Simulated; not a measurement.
CH5BN2, SMILES N#C[BH2-][NH3+], vertical energies of changing the electron count

Computed with an electronic-structure code, Python API.

At the Python prompt:
```pycon
>>> from dataclasses import dataclass
>>> import dft as az
>>> from ase import Atoms
>>> @dataclass
... class Settings:
...     basis_set: str = "def2-TZVP"
...     level: str = "MP2"
...
>>> cfg = Settings()
>>> def single_point(molecule, charge=0, unpaired=0):
...     calc = (
...         molecule.calculation()
...         .basis(gaussian=cfg.basis_set)
...         .correlation(cfg.level, electrons="all")
...     )
...     if charge:
...         calc = calc.charge(charge)
...     if unpaired:
...         calc = calc.spin("collinear", total=unpaired)
...     return calc.run().report["free_energy_ev"]
...
>>> atoms = Atoms(["N", "C", "B", "N", "H", "H", "H", "H", "H"], positions=[
...     (2.541, -0.7559, -0.3317),
...     (1.5481, -0.179, -0.1897),
...     (0.2197, 0.5925, 0.0003),
...     (-0.9574, -0.39, 0.0952),
...     (0.2832, 1.2402, 0.9994),
...     (0.0571, 1.3251, -0.9262),
...     (-1.0235, -0.9533, -0.7829),
...     (-1.8438, 0.1484, 0.2231),
...     (-0.8244, -1.0281, 0.9125),
... ])
>>> molecule = az.Crystal.molecule_from_ase(atoms)
>>> parent = single_point(molecule, 0, 0)
>>> cation = single_point(molecule, 1, 1)
>>> print(f"E(N)   = {parent:.5f} eV")
E(N)   = -4767.13334 eV
>>> print(f"E(N-1) = {cation:.5f} eV  (1 unpaired)")
E(N-1) = -4755.78925 eV  (1 unpaired)
>>> print(f"vertical ionisation energy {cation - parent:.3f} eV")
vertical ionisation energy 11.344 eV
```

At this unrelaxed geometry removing an electron costs 11.34 eV.

The settings weren't tested for convergence. The geometry is a force-field or estimated start, not a minimum of this method, and the basis set is short of its limit. All parts are taken at fixed geometry, without zero-point energy. At an unrelaxed start these energies can be a whole eV from those at the minimum, and a small affinity can change sign. It ran for 16 s on 1 thread of AMD EPYC 7R43 64-Core Processor (Zen 3) (shared host), peak memory 0.37 GiB.
